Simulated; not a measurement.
**interstitial Li in Li: molecular dynamics**

The plan is to see whether the interstitial stays in its void or moves on. The start is relaxed first. Runs: 200 steps of 1.5 fs under a Nosé-Hoover thermostat at 600 K; 300 steps of 1 fs under a Langevin thermostat at 840 K. The host cell (bcc) has 16 atoms; the extra atom is the last.

Program: an electronic-structure code. Level of theory: DFT PBE, plane waves, PAW, scalar-relativistic, no spin polarisation. These are calculated values, not measurements.

## Step 1: Starting point

The cell holds 17 atoms (Li17): a = 6.980 Å, b = 6.980 Å, c = 6.980 Å, α = 90.00°, β = 90.00°, γ = 90.00°.

The coordinates stand in the first input below.

## Step 2: Preparing the start

File input.yaml:

```yaml
accuracy: low
crystal:
  lattice:
    - [6.98, 0.0, 0.0]
    - [0.0, 6.98, 0.0]
    - [0.0, 0.0, 6.98]
  atoms:
    - { symbol: Li, position: [0.0, 0.0, 0.0] }
    - { symbol: Li, position: [0.5, 0.0, 0.0] }
    - { symbol: Li, position: [0.0, 0.5, 0.0] }
    - { symbol: Li, position: [0.0, 0.0, 0.5] }
    - { symbol: Li, position: [0.25, 0.25, 0.25] }
    - { symbol: Li, position: [0.5, 0.5, 0.0] }
    - { symbol: Li, position: [0.5, 0.0, 0.5] }
    - { symbol: Li, position: [0.75, 0.25, 0.25] }
    - { symbol: Li, position: [0.0, 0.5, 0.5] }
    - { symbol: Li, position: [0.25, 0.75, 0.25] }
    - { symbol: Li, position: [0.25, 0.25, 0.75] }
    - { symbol: Li, position: [0.5, 0.5, 0.5] }
    - { symbol: Li, position: [0.75, 0.75, 0.25] }
    - { symbol: Li, position: [0.75, 0.25, 0.75] }
    - { symbol: Li, position: [0.25, 0.75, 0.75] }
    - { symbol: Li, position: [0.75, 0.75, 0.75] }
    - { symbol: Li, position: [0.1255225, 0.0054247, 0.7487196] }
basis:
  ecutwfc: 420.0
kpoints:
  mp_grid: { grid: [2, 2, 2] }
hamiltonian:
  xc: pbe
scf:
  occupations: { method: fermi_dirac, width: 0.15 }
  lower_state_search: "off"
relax:
  f_tol: 0.08
  max_steps: 25
  adjacent_minimum: "off"
output:
  write_density: true
  write_potential: true
  elf: true
  volumetric_format: npy
```

On the command line:

```bash
$ dft run input.yaml --threads 1 --pin off --max-ram 3072MiB --backend cpu --events-out ev --progress --plain --runs-dir out
```

What it wrote, shortened:

```text
Warning: RAYON_NUM_THREADS=1 ignored (pool sized by the plan → 1); use --threads N
band count auto-derived: 44 (N_el = 51.0; filled up to band 26; 43 by the electrons, moments and atoms)
[...]
Pseudopotentials: kind: paw
Pseudopotential: Li, paw, valence charge 3, recommended cutoff 420 eV (normal), Li.paw
Functional definition: PBE
[...]
Crystal: 17 atoms, lattice volume = 340.068 Å³
Basis set: ecut = 420 eV, 6667 PW (Γ), exchange–correlation on 96×96×96 points (8 copies of the dense FFT grid, shifted against one another)
Bands: 44, of which v1, the nominal top of the filled ones, is band 26 counted from 1 (25 counted from 0)
Symmetry: 1 space group operations
[...]
SCF iter   1: F=—  HF=-3477.472381 eV  |F-HF|=—  |Δ(HF+E_count)|=         —  Δρ=1.16e-3  dr2=1.63e-2  ethr=1.77e-3  ⟨swp⟩=13.5  Hψ=2283  notcnv=0  defer=8
[...]
relax step   1: F+E_penalty+E_count = -3477.46871026 eV  Δ(F+E_penalty+E_count) = +0.000e0 eV  max|allowed force component| = 1.647e0 eV/Å  Δτ_max = 0.0000 Å  (6 SCF iters, dr2 threshold 1.00e-4 eV, accepted)
[...]
relax step   5: F+E_penalty+E_count = -3478.99978902 eV  Δ(F+E_penalty+E_count) = -6.781e-7 eV  max|allowed force component| = 7.049e-2 eV/Å  Δτ_max = 0.0000 Å  (3 SCF iters, accepted)
[...]
relax step   6: F+E_penalty+E_count = -3479.01341030 eV  Δ(F+E_penalty+E_count) = -1.362e-2 eV  max|allowed force component| = 5.054e-2 eV/Å  Δτ_max = 0.1237 Å  (6 SCF iters, accepted)
[...]
SCF iter   4: F=—  HF=-3479.018638 eV  |F-HF|=—  |Δ(HF+E_count)|=   1.67e-5  Δρ=1.93e-5  dr2=4.16e-6  ethr=4.85e-8  ⟨swp⟩=1.9  Hψ=395  notcnv=0  defer=9
```

## Step 3: The output, continued: start relaxed

Output, continued:

```text
SCF iter   5: F=—  HF=-3479.018637 eV  |F-HF|=—  |Δ(HF+E_count)|=   6.06e-7  Δρ=3.55e-6  dr2=1.20e-7  ethr=8.16e-9  ⟨swp⟩=1.1  Hψ=344  notcnv=0  defer=9
SCF iter   6: F=-3479.018637 eV  HF=-3479.018637 eV  |F-HF|=8.85e-9  |Δ(HF+E_count)|=   9.03e-9  Δρ=9.50e-7  dr2=1.40e-8  ethr=1.96e-10  ⟨swp⟩=6.2  Hψ=1397  notcnv=0
SCF 7 converged in 6 iterations: F = -3479.018637 eV  dr2 = 1.40e-8
relax step   7: F+E_penalty+E_count = -3479.01863744 eV  Δ(F+E_penalty+E_count) = -5.227e-3 eV  max|allowed force component| = 5.787e-2 eV/Å  Δτ_max = 0.0488 Å  (6 SCF iters, accepted)
SCF iter   1: F=—  HF=-3479.053054 eV  |F-HF|=—  |Δ(HF+E_count)|=         —  Δρ=1.41e-3  dr2=4.99e-2  ethr=8.96e-4  ⟨swp⟩=4.0  Hψ=973  notcnv=0  defer=7
preconditioner: auto → Kerker (q_TF=auto, 1.989 Å⁻¹)  [metal: Δε(μ)=0.026 eV  Ē_g=4.155 eV  σ=0.150 eV  W_gap=0.04  n_scr=32 (ndim 8)  ℏωp=8.3 eV  f_vac=0.000  D(μ)=10.26/eV (n_scr^D=80)]
SCF iter   2: F=—  HF=-3479.047470 eV  |F-HF|=—  |Δ(HF+E_count)|=   5.58e-3  Δρ=8.33e-4  dr2=1.63e-2  ethr=9.78e-5  ⟨swp⟩=1.1  Hψ=417  notcnv=0  defer=6
SCF iter   3: F=—  HF=-3479.044883 eV  |F-HF|=—  |Δ(HF+E_count)|=   2.59e-3  Δρ=1.33e-4  dr2=2.20e-4  ethr=3.19e-5  ⟨swp⟩=1.2  Hψ=342  notcnv=0  defer=6
SCF iter   4: F=—  HF=-3479.044864 eV  |F-HF|=—  |Δ(HF+E_count)|=   1.89e-5  Δρ=5.89e-5  dr2=2.84e-5  ethr=4.31e-7  ⟨swp⟩=1.8  Hψ=373  notcnv=0  defer=6
SCF iter   5: F=—  HF=-3479.044911 eV  |F-HF|=—  |Δ(HF+E_count)|=   4.77e-5  Δρ=1.16e-5  dr2=1.21e-6  ethr=5.57e-8  ⟨swp⟩=2.0  Hψ=404  notcnv=0  defer=6
SCF iter   6: F=-3479.044911 eV  HF=-3479.044911 eV  |F-HF|=5.15e-8  |Δ(HF+E_count)|=   9.03e-8  Δρ=2.47e-6  dr2=8.60e-8  ethr=1.96e-10  ⟨swp⟩=6.5  Hψ=1493  notcnv=0
SCF 8 converged in 6 iterations: F = -3479.044911 eV  dr2 = 8.60e-8
relax step   8: F+E_penalty+E_count = -3479.04491116 eV  Δ(F+E_penalty+E_count) = -2.627e-2 eV  max|allowed force component| = 6.100e-2 eV/Å  Δτ_max = 0.1959 Å  (6 SCF iters, accepted)
SCF iter   1: F=—  HF=-3479.081537 eV  |F-HF|=—  |Δ(HF+E_count)|=         —  Δρ=1.41e-3  dr2=4.87e-2  ethr=9.87e-4  ⟨swp⟩=3.6  Hψ=954  notcnv=0  defer=7
preconditioner: auto → Kerker (q_TF=auto, 1.989 Å⁻¹)  [metal: Δε(μ)=0.027 eV  Ē_g=4.157 eV  σ=0.150 eV  W_gap=0.04  n_scr=32 (ndim 8)  ℏωp=8.3 eV  f_vac=0.000  D(μ)=10.17/eV (n_scr^D=80)]
SCF iter   2: F=—  HF=-3479.076054 eV  |F-HF|=—  |Δ(HF+E_count)|=   5.48e-3  Δρ=8.40e-4  dr2=1.61e-2  ethr=9.54e-5  ⟨swp⟩=1.0  Hψ=416  notcnv=0  defer=7
SCF iter   3: F=—  HF=-3479.073462 eV  |F-HF|=—  |Δ(HF+E_count)|=   2.59e-3  Δρ=1.33e-4  dr2=2.25e-4  ethr=3.15e-5  ⟨swp⟩=1.5  Hψ=348  notcnv=0  defer=7
SCF iter   4: F=—  HF=-3479.073443 eV  |F-HF|=—  |Δ(HF+E_count)|=   1.91e-5  Δρ=6.05e-5  dr2=3.05e-5  ethr=4.41e-7  ⟨swp⟩=1.8  Hψ=379  notcnv=0  defer=7
SCF iter   5: F=—  HF=-3479.073440 eV  |F-HF|=—  |Δ(HF+E_count)|=   2.65e-6  Δρ=2.43e-5  dr2=4.98e-6  ethr=5.98e-8  ⟨swp⟩=1.8  Hψ=391  notcnv=0  defer=7
SCF iter   6: F=—  HF=-3479.073439 eV  |F-HF|=—  |Δ(HF+E_count)|=   1.03e-6  Δρ=5.89e-6  dr2=4.30e-7  ethr=9.77e-9  ⟨swp⟩=1.0  Hψ=344  notcnv=0  defer=7
SCF iter   7: F=-3479.073439 eV  HF=-3479.073439 eV  |F-HF|=3.26e-8  |Δ(HF+E_count)|=   6.29e-8  Δρ=1.51e-6  dr2=4.54e-8  ethr=1.96e-10  ⟨swp⟩=6.1  Hψ=1378  notcnv=0
SCF 9 converged in 7 iterations: F = -3479.073439 eV  dr2 = 4.54e-8
relax step   9: F+E_penalty+E_count = -3479.07343917 eV  Δ(F+E_penalty+E_count) = -2.853e-2 eV  max|allowed force component| = 4.413e-2 eV/Å  Δτ_max = 0.1952 Å  (7 SCF iters, accepted)
NSCF: frozen V_eff on 8 k-points
the band table was solved once a step of the walk had ended and its energy, with any forces and stress, was formed, with the checks that follow a solve (1616 applications of the Hamiltonian). They found nothing against the state; the energy, forces and stress were not computed again (output.eigenvalues in the input reference)
SCF converged after 7 iterations
Free energy (F): -3479.073439 eV
Harris-Foulkes:  -3479.073439 eV  (|F-HF|=3.26e-8)
Internal energy: -3478.349959 eV  (E = F + TS)
E sigma→0 (E₀):  -3478.711699 eV
Entropy (-TS):   -0.723481 eV (-42.558 meV/atom)
Fermi energy:    0.867330 eV
--- Per-component energies (eV) ---
  E_band       = -1551.413188
  E_kinetic    = 362.359906
  E_local      = -2256.698002  (includes V_loc(G=0)·N_el)
  E_nonlocal   = -564.916112
  E_hartree    = 671.819885
  E_xc         = -171.645208
  E_vxc        = -220.976306  (∫ρ·V_xc dr)
  E_paw        = -357.259274  (= ΣΔE_a)
  E_vpaw       = -214.822278  (= ΣTr[D̂ρ^β])
  E_aug_tail   = 0.000199  (compensation charges beyond the density's cutoff)
  E_ewald      = -1162.011352
  E_smearing   = -0.723481  (= −TS)
  E_closure    = -0.000000  (closes the sum)
  Σ components = -3479.073439   (vs F -3479.073439, Δ=0.00e0)
--- Forces (eV/Å), atoms counted from 1 ---
  atom   1  Li     0.03102428     0.01202344    -0.02990105
  atom   2  Li    -0.00862519    -0.00936884    -0.02451806
  atom   3  Li     0.01389941    -0.00456090    -0.00365554
  atom   4  Li     0.02002412    -0.01013041     0.04412870
  atom   5  Li     0.00429203    -0.00470679     0.00291419
  atom   6  Li    -0.00638077     0.02665911     0.01739332
  atom   7  Li    -0.00591801    -0.00975107     0.02674780
  atom   8  Li    -0.01315768    -0.00370590    -0.00031028
  atom   9  Li    -0.00015856     0.01435191    -0.00374835
  atom  10  Li    -0.01058056    -0.00027047     0.01204703
  atom  11  Li     0.00555928     0.00223444     0.01794501
  atom  12  Li     0.00587058     0.01294586    -0.00738302
  atom  13  Li    -0.00242969    -0.02529561    -0.01776314
  atom  14  Li     0.00072730    -0.01567709     0.00456868
  atom  15  Li    -0.04178111    -0.00272703    -0.00933997
  atom  16  Li     0.01049406    -0.00782969     0.00571568
  atom  17  Li    -0.00285747     0.02580293    -0.03483948
  max |Σ_I F_I| component: 6.09e-6 eV/Å
--- Band table (eV; the first three rows and the last of 8) ---
  k-point 0: bands = ["-45.7054", "-45.5788", "-45.5534", "-45.5118", "-45.4897", "-45.4779", "-45.4712", "-45.4674", "-45.4667", "-45.4643", "-45.4618", "-45.4586", "-45.4189", "-45.4118", "-45.4094", "-45.3909", "-45.3772", "-2.5137", "-0.2569", "-0.2400", "-0.2270", "-0.2095", "-0.1314", "-0.1123", "1.0618", "1.1181", "1.2638", "1.3391", "1.3671", "1.3887", "2.6314", "3.1455", "3.5928", "3.8098", "3.9522", "4.0200", "4.1975", "4.3029", "4.4576", "4.5173", "4.5495", "4.6055", "6.1323", "6.4701"]
  k-point 1: bands = ["-45.7054", "-45.5788", "-45.5534", "-45.5118", "-45.4897", "-45.4778", "-45.4716", "-45.4676", "-45.4669", "-45.4642", "-45.4617", "-45.4581", "-45.4195", "-45.4112", "-45.4095", "-45.3909", "-45.3772", "-1.9429", "-1.9386", "0.2536", "0.2656", "0.2773", "0.2941", "0.3341", "0.3558", "0.3810", "0.4252", "1.8326", "1.8645", "1.9507", "2.3252", "2.4896", "3.0786", "3.1262", "4.0096", "4.1631", "4.1922", "4.6343", "5.6866", "6.0203", "6.0679", "6.1213", "6.1669", "6.2498"]
  k-point 2: bands = ["-45.7053", "-45.5789", "-45.5533", "-45.5118", "-45.4897", "-45.4777", "-45.4714", "-45.4675", "-45.4666", "-45.4643", "-45.4618", "-45.4586", "-45.4192", "-45.4117", "-45.4092", "-45.3909", "-45.3771", "-1.9451", "-1.9369", "0.2352", "0.2593", "0.2641", "0.3160", "0.3485", "0.3612", "0.3915", "0.4125", "1.7842", "1.9434", "1.9830", "2.1357", "2.5207", "3.0112", "3.5387", "3.7994", "4.1114", "4.1914", "4.7158", "5.8118", "5.9008", "6.0419", "6.1065", "6.1335", "6.2352"]
  k-point 7: bands = ["-45.7053", "-45.5790", "-45.5533", "-45.5117", "-45.4898", "-45.4778", "-45.4711", "-45.4684", "-45.4671", "-45.4636", "-45.4618", "-45.4581", "-45.4199", "-45.4110", "-45.4093", "-45.3909", "-45.3772", "-0.8471", "-0.8358", "-0.8228", "-0.8141", "-0.7837", "-0.7729", "-0.7694", "-0.7585", "2.7556", "2.9289", "2.9676", "3.0376", "3.1868", "3.3348", "3.3514", "3.4532", "3.5047", "3.5719", "3.5768", "3.6077", "3.6609", "3.7295", "3.7784", "4.5797", "5.2913", "6.0195", "6.2343"]
--- Relaxed structure (9 steps of the walk, 9 accepted, 0 SCFs on fresh bases) ---
  F+E_penalty+E_count = -3479.07343917 eV   max|allowed force component| = 4.413e-2 eV/Å
  atoms:
    - { symbol: Li, position: [-0.04592730863731174, -0.017585182911992906, 0.03704729234122967] }
    - { symbol: Li, position: [0.49977972280457594, -0.010651960593934237, 0.007176836384552744] }
    - { symbol: Li, position: [0.01607634050214353, 0.47067196899554714, -0.007042106703137102] }
    - { symbol: Li, position: [-0.07205549995369807, -0.020821848617519022, 0.4503922162733425] }
    - { symbol: Li, position: [0.24424521786293873, 0.23302636634066243, 0.25706591441114507] }
    - { symbol: Li, position: [0.49885759821215286, 0.5227532880635849, 0.0338115309412606] }
    - { symbol: Li, position: [0.5015317581352318, -0.010947316880348903, 0.49605506841533137] }
    - { symbol: Li, position: [0.733293019949653, 0.2631476721018377, 0.2454524527653391] }
    - { symbol: Li, position: [0.011482560576504567, 0.4726034933118778, 0.5099316882743157] }
    - { symbol: Li, position: [0.22884655369830603, 0.7530171432601103, 0.25820693714730225] }
    - { symbol: Li, position: [0.3604643245798794, 0.32566710128130566, 0.7559925298990318] }
    - { symbol: Li, position: [0.5067669125366933, 0.5208419599604789, 0.4733404814424304] }
    - { symbol: Li, position: [0.7619116799906561, 0.7093105960665427, 0.2432057406409777] }
    - { symbol: Li, position: [0.747243733199704, 0.2533649294315021, 0.7529081576059038] }
    - { symbol: Li, position: [0.25600726170074134, 0.7267704627956072, 0.753182765043018] }
    - { symbol: Li, position: [0.7516455835365314, 0.7324817876881475, 0.7529876633855334] }
    - { symbol: Li, position: [0.12535304130529767, 0.08177423970659088, 0.729004431732423] }
```

Wall time 33 s (1 thread of Arm Neoverse V2, shared host); peak memory 0.46 GiB.

Step by step:

| step | energy from step 1 (eV/cell) | largest force component (eV/Å) |
| --- | --- | --- |
| 1 | 0.0000 | 1.6470 |
| 2 | -0.9226 | 0.9512 |
| 3 | -1.3961 | 0.3025 |
| 4 | -1.5311 | 0.0703 |
| 5 | -1.5311 | 0.0705 |
| 6 | -1.5447 | 0.0505 |
| 7 | -1.5499 | 0.0579 |
| 8 | -1.5762 | 0.0610 |
| 9 | -1.6047 | 0.0441 |

Step 1 is the start. Step 5 solves the same geometry again.

Largest move: Li11, 0.94 Å.

## Step 4: Run 1

200 steps of 1.5 fs under a Nosé-Hoover thermostat at 600 K, from the relaxed start.

File input.yaml:

```yaml
accuracy: low
crystal:
  lattice:
    - [6.98, 0.0, 0.0]
    - [0.0, 6.98, 0.0]
    - [0.0, 0.0, 6.98]
  atoms:
    - { symbol: Li, position: [-0.04592731, -0.01758518, 0.03704729] }
    - { symbol: Li, position: [0.49977972, -0.01065196, 0.00717684] }
    - { symbol: Li, position: [0.01607634, 0.47067197, -0.00704211] }
    - { symbol: Li, position: [-0.0720555, -0.02082185, 0.45039222] }
    - { symbol: Li, position: [0.24424522, 0.23302637, 0.25706591] }
    - { symbol: Li, position: [0.4988576, 0.52275329, 0.03381153] }
    - { symbol: Li, position: [0.50153176, -0.01094732, 0.49605507] }
    - { symbol: Li, position: [0.73329302, 0.26314767, 0.24545245] }
    - { symbol: Li, position: [0.01148256, 0.47260349, 0.50993169] }
    - { symbol: Li, position: [0.22884655, 0.75301714, 0.25820694] }
    - { symbol: Li, position: [0.36046432, 0.3256671, 0.75599253] }
    - { symbol: Li, position: [0.50676691, 0.52084196, 0.47334048] }
    - { symbol: Li, position: [0.76191168, 0.7093106, 0.24320574] }
    - { symbol: Li, position: [0.74724373, 0.25336493, 0.75290816] }
    - { symbol: Li, position: [0.25600726, 0.72677046, 0.75318277] }
    - { symbol: Li, position: [0.75164558, 0.73248179, 0.75298766] }
    - { symbol: Li, position: [0.12535304, 0.08177424, 0.72900443] }
basis:
  ecutwfc: 420.0
kpoints:
  mp_grid: { grid: [2, 2, 2] }
hamiltonian:
  xc: pbe
scf:
  occupations: { method: fermi_dirac, width: 0.15 }
  lower_state_search: "off"
  max_iter: 56
md:
  timestep: 1.5
  n_steps: 200
  ensemble: nvt_nose_hoover
  temperature: 600.0
  initial_velocities: maxwell_boltzmann
  seed: 782112
  nose_hoover: { tau: 3.0, chain_length: 1 }
```

On the command line:

```bash
$ dft run input.yaml --threads 1 --pin off --max-ram 3072MiB --backend cpu --events-out ev --progress --plain --runs-dir out
```

What it wrote, shortened:

```text
Warning: md: disabling space-group detection — thermal motion breaks the input geometry's symmetry, so no spatial operation reduces the k-mesh or symmetrises the density; time reversal is kept, so that k and −k are solved as one point where they differ and the mesh holds both, and exact [...]
Warning: RAYON_NUM_THREADS=1 ignored (pool sized by the plan → 1); use --threads N
band count auto-derived: 44 (N_el = 51.0; filled up to band 26; 43 by the electrons, moments and atoms)
[...]
[... 2 set-up lines as earlier in the session ...]
[...]
md step    20: t =    30.00 fs  T =   603.6 K  F+E_penalty+E_count = -3477.90673367 eV  E_kin = 1.248329 eV  conserved = -3477.83090354 eV  (6 SCF iters)
[...]
md step    30: t =    45.00 fs  T =   580.3 K  F+E_penalty+E_count = -3477.75687130 eV  E_kin = 1.200168 eV  conserved = -3477.83147671 eV  (6 SCF iters)
[...]
md step    40: t =    60.00 fs  T =   588.7 K  F+E_penalty+E_count = -3477.30705094 eV  E_kin = 1.217517 eV  conserved = -3477.83047166 eV  (6 SCF iters)
md step    41: t =    61.50 fs  T =   595.6 K  F+E_penalty+E_count = -3477.27970025 eV  E_kin = 1.231740 eV  conserved = -3477.83047868 eV  (3 SCF iters)
```

## Step 5: The output, continued: dynamics from the start

Output, continued, shortened:

```text
md step    42: t =    63.00 fs  T =   607.2 K  F+E_penalty+E_count = -3477.25756223 eV  E_kin = 1.255862 eV  conserved = -3477.83050761 eV  (3 SCF iters)
[...]
md step    61: t =    91.50 fs  T =   620.3 K  F+E_penalty+E_count = -3476.99376504 eV  E_kin = 1.282919 eV  conserved = -3477.83052660 eV  (3 SCF iters)
[...]
  atom   4  Li    -0.05092293    -0.22255821     0.45517762
  atom   5  Li     0.26256460    -0.33017805     0.12011321
  atom   6  Li     0.08639468     0.04914853    -0.00381620
  atom   7  Li    -0.05247695    -0.06625449    -0.26230268
  atom   8  Li    -0.05090634    -0.01531936     0.26280953
[...]
--- MD trajectory: 200 steps, t = 0.0 → 300.0 fs ---
  final state: T = 595.6 K   F+E_penalty+E_count = -3478.06494292 eV   E_kin = 1.231725 eV
  conserved energy: peak-to-peak 2.162e-3 eV (1.272e-4 eV/atom) over 300.0 fs
```

Wall time 8.3 min (1 thread of Arm Neoverse V2, shared host); peak memory 0.58 GiB.

## Step 6: What the atoms did

The trajectory, every 11 steps (energies from step 0); msd is the mean square displacement from the start, the centre of mass held:

| time (fs) | T (K) | potential energy change (meV/atom) | conserved energy change (meV/atom) | msd Li (Å²) |
| --- | --- | --- | --- | --- |
| 0.0 | 600 | 0.0 | 0.00 | 0.000 |
| 16.5 | 602 | 38.6 | 0.08 | 0.054 |
| 33.0 | 585 | 69.6 | 0.08 | 0.194 |
| 49.5 | 597 | 85.3 | 0.08 | 0.356 |
| 66.0 | 621 | 108.7 | 0.11 | 0.532 |
| 82.5 | 599 | 115.8 | 0.10 | 0.679 |
| 99.0 | 586 | 123.8 | 0.13 | 0.777 |
| 115.5 | 602 | 102.5 | 0.11 | 0.811 |
| 132.0 | 613 | 70.3 | 0.07 | 0.813 |
| 148.5 | 598 | 57.1 | 0.06 | 0.824 |
| 165.0 | 586 | 62.9 | 0.08 | 0.856 |
| 181.5 | 598 | 70.9 | 0.08 | 0.905 |
| 198.0 | 615 | 68.4 | 0.07 | 0.950 |
| 214.5 | 601 | 64.3 | 0.07 | 0.961 |
| 231.0 | 587 | 57.7 | 0.08 | 0.946 |
| 247.5 | 596 | 38.9 | 0.05 | 0.975 |
| 264.0 | 610 | 43.8 | 0.04 | 1.087 |
| 280.5 | 605 | 59.3 | 0.08 | 1.244 |
| 297.0 | 584 | 58.1 | 0.07 | 1.336 |
| 300.0 | 596 | 59.3 | 0.07 | 1.344 |

time (fs), T (K) and a bar:
```
      0.0        600 ########
     13.5        610 ################
     25.5        627 ##############################
     39.0        610 ################
     52.5        619 #######################
     64.5        618 ######################
     78.0        613 ###################
     91.5        620 #########################
    105.0        623 ###########################
    117.0        613 ###################
    130.5        609 ###############
    144.0        609 ################
    156.0        603 ###########
    169.5        608 ##############
    183.0        611 #################
    195.0        604 ###########
    208.5        600 ########
    222.0        610 ################
    235.5        607 ##############
    247.5        596 ####
    261.0        595 ####
    274.5        613 ##################
    286.5        590 
    300.0        596 ####
```

Pair distribution over the second half of the run:

| r (Å) | g Li–Li |
| --- | --- |
| 0.68 | 0.00 |
| 0.84 | 0.00 |
| 1.00 | 0.00 |
| 1.16 | 0.00 |
| 1.32 | 0.00 |
| 1.48 | 0.00 |
| 1.64 | 0.00 |
| 1.80 | 0.00 |
| 1.96 | 0.00 |
| 2.12 | 0.03 |
| 2.28 | 0.31 |
| 2.44 | 0.61 |
| 2.60 | 1.26 |
| 2.76 | 1.98 |
| 2.92 | 2.40 |
| 3.08 | 2.24 |
| 3.24 | 1.99 |
| 3.40 | 1.55 |

First peaks of g(r) (not always the tallest), and, where a minimum follows, the mean number of second-named atoms round a first-named one up to the next minimum:

| pair | peak (Å) | height | minimum (Å) | neighbours |
| --- | --- | --- | --- | --- |
| Li–Li | 2.92 | 2.4 | - | - |

Maxima of the velocity power spectrum (cm⁻¹, relative height; resolution about 220 cm⁻¹): 170 (100).

(Continued in part 2 of 2.)
